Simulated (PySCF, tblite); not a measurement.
**C6H9BrOSi: geometry, infrared bands and NMR shifts**

Wanted: the infrared bands and NMR shifts of C6H9BrOSi (`O=C1[C@@H]([SiH3])C[C@@H]1/C=C\Br`), by calculation.

Programs: tblite 0.8.0 and PySCF 2.14.0, with density-fitted response routines of our own. Each step states its level of theory. These are calculated values for one molecule in the gas phase, unless marked as measured. Atoms are numbered from 0 throughout.

## Step 1: Starting geometry

18 atoms, charge 0, multiplicity 1; geometry from: force field or distance geometry start.

Bonds of the start (Å): O0–C1 1.21, C1–C2 1.50, C2–Si3 1.87, C2–C4 1.51, C4–C5 1.53, C5–C6 1.49, C6–C7 1.35, C7–Br8 1.94, C5–C1 1.49, C2–H9 1.10, Si3–H10 1.46, Si3–H11 1.49, Si3–H12 1.46, C4–H13 1.11, C4–H14 1.10, C5–H15 1.10, C6–H16 1.09, C7–H17 1.09.

## Step 2: Geometry optimisation with GFN2-xTB

What the job is given:

```
{"job": {"kind": "relax", "xc": "GFN2-xTB", "basis": "xTB"}, "charge": 0, "multiplicity": 1}
O     -0.545400     0.390800    -2.167800
C     -0.308000     0.127600    -1.009500
C     -0.950200     0.242200     0.336600
Si    -2.811900     0.085800     0.286900
C     -0.196500    -1.008100     0.719000
C      0.841900    -0.499300    -0.288800
C      1.744000     0.576100     0.220700
C      3.038700     0.662000    -0.158100
Br     3.779600    -0.621300    -1.403000
H     -0.606300     1.142700     0.869500
H     -3.294300    -1.293500     0.215900
H     -3.351700     0.722700     1.525400
H     -3.296800     0.941900    -0.794800
H     -0.659600    -1.921300     0.291600
H      0.149800    -1.057200     1.764200
H      1.368700    -1.291600    -0.839400
H      1.428600     1.342900     0.928400
H      3.660700     1.463900     0.242100
```

Launch:

```sh
$ OMP_NUM_THREADS=1 python probes_run.py task.json out
```

This one command runs all jobs of the session in turn.

Output:

```text
step      E/eV     max force
  0    -741.06795    2.382
  1    -741.27531    2.587
  2    -741.42495    1.139
  3    -741.51854    0.983
  4    -741.56576    0.568
  5    -741.60095    0.556
  6    -741.64030    0.425
  7    -741.66687    0.466
  8    -741.68521    0.435
  9    -741.69965    0.255
 10    -741.71019    0.269
 11    -741.71942    0.321
 12    -741.72996    0.315
 13    -741.74063    0.388
 14    -741.75076    0.324
 15    -741.75934    0.275
 16    -741.76629    0.272
 17    -741.77070    0.162
 18    -741.77336    0.098
 19    -741.77549    0.114
 20    -741.77784    0.169
 21    -741.78094    0.187
 22    -741.78496    0.152
 23    -741.78968    0.164
 24    -741.79478    0.181
 25    -741.80001    0.163
 26    -741.80505    0.179
 27    -741.80946    0.148
 28    -741.81279    0.144
 29    -741.81512    0.128
 30    -741.81715    0.141
 31    -741.81974    0.191
 32    -741.82342    0.211
 33    -741.82818    0.184
 34    -741.83343    0.203
 35    -741.83892    0.222
 36    -741.84572    0.231
 37    -741.85583    0.244
 38    -741.86861    0.568
 39    -741.87566    0.456
 40    -741.88981    0.472
 41    -741.89944    0.258
 42    -741.90602    0.200
 43    -741.91086    0.174
 44    -741.91579    0.200
 45    -741.91968    0.178
 46    -741.92347    0.179
 47    -741.92692    0.137
 48    -741.92947    0.122
 49    -741.93173    0.113
 50    -741.93407    0.109
 51    -741.93628    0.132
 52    -741.93902    0.117
 53    -741.94131    0.118
 54    -741.94355    0.107
 55    -741.94615    0.128
 56    -741.94886    0.169
 57    -741.95249    0.198
 58    -741.95578    0.191
 59    -741.95962    0.182
 60    -741.96152    0.129
 61    -741.96539    0.105
 62    -741.96796    0.155
 63    -741.96925    0.114
 64    -741.97073    0.087
 65    -741.97178    0.067
 66    -741.97270    0.074
 67    -741.97385    0.067
 68    -741.97562    0.064
 69    -741.97653    0.070
 70    -741.97739    0.056
 71    -741.97785    0.051
 72    -741.97823    0.051
 73    -741.97858    0.041
 74    -741.97888    0.030
 75    -741.97906    0.031
 76    -741.97922    0.030
 77    -741.97939    0.039
 78    -741.97956    0.040
 79    -741.97967    0.031
 80    -741.97977    0.026
 81    -741.97988    0.025
 82    -741.98000    0.028
 83    -741.98012    0.024
 84    -741.98022    0.020
 85    -741.98031    0.023
 86    -741.98040    0.028
 87    -741.98049    0.029
 88    -741.98057    0.021
 89    -741.98063    0.016
 90    -741.98068    0.015
 91    -741.98074    0.018
 92    -741.98082    0.023
 93    -741.98092    0.027
 94    -741.98104    0.024
 95    -741.98115    0.022
 96    -741.98125    0.027
 97    -741.98137    0.033
 98    -741.98156    0.038
 99    -741.98181    0.046
100    -741.98207    0.055
101    -741.98226    0.044
102    -741.98239    0.025
103    -741.98251    0.027
104    -741.98265    0.024
105    -741.98278    0.029
106    -741.98290    0.024
107    -741.98298    0.021
108    -741.98303    0.020
109    -741.98308    0.021
110    -741.98315    0.024
111    -741.98323    0.023
112    -741.98331    0.023
113    -741.98336    0.015
114    -741.98338    0.013
115    -741.98341    0.013
116    -741.98347    0.018
117    -741.98356    0.024
118    -741.98364    0.018
119    -741.98369    0.013
120    -741.98373    0.015
121    -741.98378    0.020
122    -741.98388    0.026
123    -741.98401    0.028
124    -741.98412    0.022
125    -741.98418    0.015
126    -741.98420    0.014
127    -741.98423    0.012
128    -741.98426    0.012
129    -741.98428    0.011
130    -741.98429    0.008
```

Along the way: (not every step is listed)

```csv
step,energy from step 0 (eV),largest force (eV/Å)
0,0.0000,2.3824
1,-0.2074,2.5873
2,-0.3570,1.1390
3,-0.4506,0.9828
4,-0.4978,0.5677
5,-0.5330,0.5562
6,-0.5724,0.4246
7,-0.5989,0.4661
8,-0.6173,0.4351
19,-0.7075,0.1145
30,-0.7492,0.1413
41,-0.8315,0.2579
52,-0.8711,0.1170
63,-0.9013,0.1145
74,-0.9109,0.0297
85,-0.9124,0.0226
96,-0.9133,0.0267
107,-0.9150,0.0209
118,-0.9157,0.0178
125,-0.9162,0.0153
126,-0.9162,0.0136
127,-0.9163,0.0120
128,-0.9163,0.0120
129,-0.9163,0.0108
130,-0.9163,0.0077
```

Distances of close pairs at the start and the end, largest changes first:

```csv
bond,before (Å),after (Å),change (Å)
C2–Si3,1.869,1.914,+0.045
C1–C5,1.495,1.539,+0.044
C7–Br8,1.935,1.892,-0.043
C2–C4,1.509,1.541,+0.032
Si3–H11,1.494,1.464,-0.030
C6–C7,1.352,1.324,-0.028
C4–H13,1.110,1.088,-0.021
O0–C1,1.211,1.196,-0.015
```

The end geometry stands in the next job.

## Step 3: Harmonic vibrations with GFN2-xTB

What the job is given:

```
{"job": {"kind": "ir", "xc": "GFN2-xTB", "basis": "xTB"}, "charge": 0, "multiplicity": 1}
O     -0.237716     1.664254    -1.446459
C     -0.289956     0.880519    -0.544512
C     -1.285590     0.554150     0.515371
Si    -2.765489    -0.426138    -0.200628
C     -0.214501    -0.296719     1.224238
C      0.705057    -0.162444    -0.006628
C      2.088278     0.326308     0.186185
C      3.141078     0.000420    -0.547858
Br     3.086596    -1.246740    -1.969742
H     -1.660428     1.419269     1.061618
H     -2.237463    -1.579411    -0.929810
H     -3.555433    -0.876354     0.946940
H     -3.529046     0.460019    -1.071164
H     -0.500555    -1.315414     1.478524
H      0.198600     0.185170     2.109133
H      0.692879    -1.051022    -0.642231
H      2.230543     1.056446     0.972864
H      4.124389     0.414006    -0.396776
```

Output:

```text
mode    cm-1     km/mol
  1      22.4      1.32
  2      33.4      0.84
  3      98.8      0.14
  4     112.6      3.47
  5     137.9      0.31
  6     147.3      8.19
  7     203.0      0.93
  8     312.6      0.64
  9     388.3      1.54
 10     463.5     25.78
 11     491.7     16.80
 12     522.8     15.56
 13     542.6     37.33
 14     619.1     12.19
 15     639.9     13.11
 16     689.6     32.77
 17     721.7      4.85
 18     756.1    149.42
 19     758.1     62.70
 20     770.8    320.01
 21     785.9    325.49
 22     846.0      0.37
 23     870.0      0.74
 24     938.6     60.55
 25     983.4     55.21
 26    1030.2     39.85
 27    1072.3    201.36
 28    1083.9     48.54
 29    1099.3     23.69
 30    1128.0      1.04
 31    1135.3     31.42
 32    1204.9      6.23
 33    1218.7      0.99
 34    1229.9     11.85
 35    1253.0     16.43
 36    1308.1     83.64
 37    1483.9      0.80
 38    1659.2     29.83
 39    1838.2    436.61
 40    2269.9    300.70
 41    2279.7    220.32
 42    2323.4    270.07
 43    2956.0     12.97
 44    2971.7     32.97
 45    3001.5     29.60
 46    3012.3     26.46
 47    3051.9     10.57
 48    3094.7     12.63
```

Which atoms move in the most intense modes:

```csv
cm⁻¹,km/mol,atoms
756,149.4,"H12 38 %, H11 24 %, H17 15 %"
771,320.0,"H10 45 %, H12 30 %, H11 16 %"
786,325.5,"H10 47 %, H11 40 %"
1072,201.4,"C1 32 %, C2 28 %, H9 13 %"
1838,436.6,"C1 64 %, O0 35 %"
2270,300.7,H11 96 %
2280,220.3,H10 96 %
2323,270.1,H12 96 %
```

## Step 4: NMR shieldings: PBE0/pcSseg-1

The job, as its differences from that of step 3:

```diff
@@ -1,2 +1,2 @@
-{"job": {"kind": "ir", "xc": "GFN2-xTB", "basis": "xTB"}, "charge": 0, "multiplicity": 1}
+{"job": {"kind": "nmr", "xc": "PBE0", "basis": "pcSseg-1"}, "charge": 0, "multiplicity": 1}
 O     -0.237716     1.664254    -1.446459
```

With the program's defaults for keys left out, this is: GIAO PBE0/pcSseg-1 NMR shielding, non-relativistic, gas phase.

Output:

```text
coarse grid: 72256 points
cycle   1  E = -3171.6391276997  dE =  1.135e-01  |g| = 1.026e+00  |ddm| = 4.145e+00
cycle   2  E = -3171.2817453384  dE =  3.574e-01  |g| = 1.606e+00  |ddm| = 2.414e+00
cycle   3  E = -3171.7412567408  dE = -4.595e-01  |g| = 3.908e-01  |ddm| = 2.029e+00
cycle   4  E = -3171.7669723511  dE = -2.572e-02  |g| = 1.107e-01  |ddm| = 3.605e-01
cycle   5  E = -3171.7693748909  dE = -2.403e-03  |g| = 4.322e-02  |ddm| = 1.437e-01
cycle   6  E = -3171.7698162032  dE = -4.413e-04  |g| = 1.390e-02  |ddm| = 4.579e-02
cycle   7  E = -3171.7698608227  dE = -4.462e-05  |g| = 2.701e-03  |ddm| = 1.286e-02
cycle   8  E = -3171.7698625591  dE = -1.736e-06  |g| = 6.777e-04  |ddm| = 3.697e-03
final grid: 151808 points
cycle   9  E = -3171.7698489167  dE =  5.793e-08  |g| = 1.117e-03  |ddm| = 3.362e-03
cycle  10  E = -3171.7698482678  dE =  6.490e-07  |g| = 2.159e-03  |ddm| = 2.773e-03
cycle  11  E = -3171.7698491699  dE = -9.022e-07  |g| = 2.205e-04  |ddm| = 1.793e-03
cycle  12  E = -3171.7698491817  dE = -1.177e-08  |g| = 3.202e-05  |ddm| = 2.582e-04
cycle  13  E = -3171.7698491819  dE = -1.692e-10  |g| = 6.562e-06  |ddm| = 3.691e-05
converged SCF energy = -3171.7698491819

GIAO shielding tensors (ppm)
atom      isotropic    diamagn.    paramagn.     s11        s22        s33       span
  0 O     -307.449     400.451    -707.900   -816.930   -403.984    298.566   1115.496
  1 C      -24.348     249.722    -274.069   -114.237    -50.028     91.222    205.460
  2 C      142.004     262.019    -120.015    106.507    142.501    177.002     70.495
  3 Si     413.940     879.281    -465.340    379.212    405.824    456.785     77.574
  4 C      165.056     249.519     -84.463    142.906    170.180    182.082     39.176
  5 C      125.924     254.289    -128.364     87.853    132.729    157.191     69.338
  6 C       46.323     251.783    -205.460    -67.679     66.056    140.592    208.272
  7 C       54.757     248.574    -193.816    -38.150     78.872    123.549    161.699
  8 Br    2153.109    3123.752    -970.643   1555.171   2124.817   2779.339   1224.168
  9 H       28.598      31.673      -3.074     24.552     27.448     33.795      9.243
 10 H       27.874      28.700      -0.826     24.117     27.731     31.774      7.657
 11 H       27.685      28.156      -0.471     24.422     25.569     33.062      8.640
 12 H       27.620      28.138      -0.519     23.866     25.618     33.375      9.509
 13 H       29.661      31.346      -1.686     26.951     28.069     33.961      7.010
 14 H       29.733      31.634      -1.902     26.186     27.886     35.126      8.941
 15 H       26.910      31.352      -4.442     21.233     24.454     35.043     13.809
 16 H       25.589      30.358      -4.770     23.304     24.445     29.017      5.714
 17 H       25.352      27.780      -2.428     20.012     26.306     29.739      9.727
```

Run time: 1.7 min. Hardware: 1 thread of Arm Neoverse N1, shared host; peak memory 0.97 GiB.

The references, computed at this level on geometries of the same kind, shield at (ppm): 1H TMS 31.72, 13C TMS 186.9, 29Si TMS 349.2, 17O H2O 336.1, 79Br HBr 2622. Their shielding less the atom's gives the shift. The references are single molecules in the gas phase, so shifts against H2O, NH3, PH3, H3PO4 or CFCl3 are not on the usual liquid scales and can be off by tens of ppm. Atoms listed in one row are averaged.

```csv
atoms,environment,σ (ppm),δ (ppm),δ scaled to CDCl3
C1,ketone carbonyl carbon,-24.3,211.3,204.3
C6,alkene CH,46.3,140.6,135.3
C7,alkene CH,54.8,132.2,112.2
C5,sp3 CH α to a carbonyl,125.9,61.0,57.6
C2,"sp3 CH bonded to Si, α to a carbonyl",142.0,44.9,41.9
C4,sp3 CH2 in a ring,165.1,21.9,19.4
H17,hydrogen on an alkene CH,25.35,6.37,6.11
H16,hydrogen on an alkene CH,25.59,6.13,5.88
H15,hydrogen on an sp3 CH α to a carbonyl,26.91,4.81,4.64
"H10, H11, H12",hydrogen on a silicon bonded to C,27.73,3.99,–
H9,"hydrogen on an sp3 CH bonded to Si, α to a carbonyl",28.60,3.12,3.05
H13,hydrogen on an sp3 CH2 in a ring,29.66,2.06,2.04
H14,hydrogen on an sp3 CH2 in a ring,29.73,1.98,1.98
O0,ketone oxygen,-307.4,643.5,–
Si3,"silicon bonded to C, 3 H",413.9,-64.8,–
Br8,bromine bonded to C,2153,469,–
```

The scaled column applies a straight-line fit of computed shieldings to shifts measured in CDCl3, with any fitted terms for Cl, Br or S neighbours (root-mean-square error 0.16 ppm for H, 1.9 ppm for C).

The run also stored atomic charges by several schemes (e):

```csv
atoms,Mulliken,IAO,Hirshfeld,ESP fit
O0,-0.32,-0.39,-0.24,-0.46
C1,0.35,0.40,0.16,0.48
C2,-0.57,-0.45,-0.12,-0.27
Si3,0.54,0.62,0.33,0.33
C4,-0.06,-0.26,-0.07,-0.25
C5,-0.36,-0.19,-0.04,0.13
C6,-0.04,-0.14,-0.05,-0.13
C7,-0.07,-0.22,-0.05,-0.39
Br8,-0.12,0.01,-0.01,-0.01
```

Mayer bond orders: O0–C1 2.07, C1–C2 0.97, C2–Si3 0.82, C2–C4 1.00, C4–C5 0.99, C5–C6 1.01, C6–C7 1.88, C7–Br8 1.05, C5–C1 0.89.

Ring of atoms C1, C2, C4, C5: NICS(0) 5.6, NICS(1) -1.1, NICS(1)zz 0.3 ppm (means of both faces).

## Step 5: Results

| quantity | value |
| --- | --- |
| strongest single infrared mode (GFN2-xTB) | 1838 cm⁻¹, 437 km/mol |
| zero-point energy (GFN2-xTB) | 79.4 kcal/mol |
| 13C shifts against TMS (PBE0/pcSseg-1) | 211.3, 140.6, 132.2, 61.0, 44.9, 21.9 ppm |
| 1H shifts against TMS (PBE0/pcSseg-1, means over atoms taken as alike) | 6.37, 6.13, 4.81, 3.99, 3.12, 2.06, 1.98 ppm |
| 17O shifts against H2O (PBE0/pcSseg-1) | 643.5 ppm |
| 29Si shifts against TMS (PBE0/pcSseg-1) | -64.8 ppm |
| 79Br shifts against HBr (PBE0/pcSseg-1) | 469 ppm |

What this shows: Relaxing lowered the energy by 0.916 eV in 130 steps; the close pair that moved most is C2–Si3, from 1.869 to 1.914 Å. All 48 modes are real, so the xTB geometry is a minimum. The strongest single mode, at 1838 cm⁻¹, moves mainly C1 and O0. GFN2-xTB is a fitted tight-binding method: band positions and strengths are rough. Its intensities can rank the bands wrongly. C7 stands next to heavy halogen, whose spin-orbit shielding this run leaves out, so the computed shift lies too far downfield, most of all for carbon beside Br or I. C1 (ketone carbonyl carbon) lies farthest downfield among carbon, at 211.3 ppm; low-lying n→π* states of the double bond to the heteroatom give a large paramagnetic term (-274 ppm). At PBE0/pcSseg-1: The largest span, 1224 ppm, is at Br8, where the paramagnetic term is -971 ppm. Spin-orbit coupling is left out, which matters for shieldings and couplings at and beside the heavy atoms.
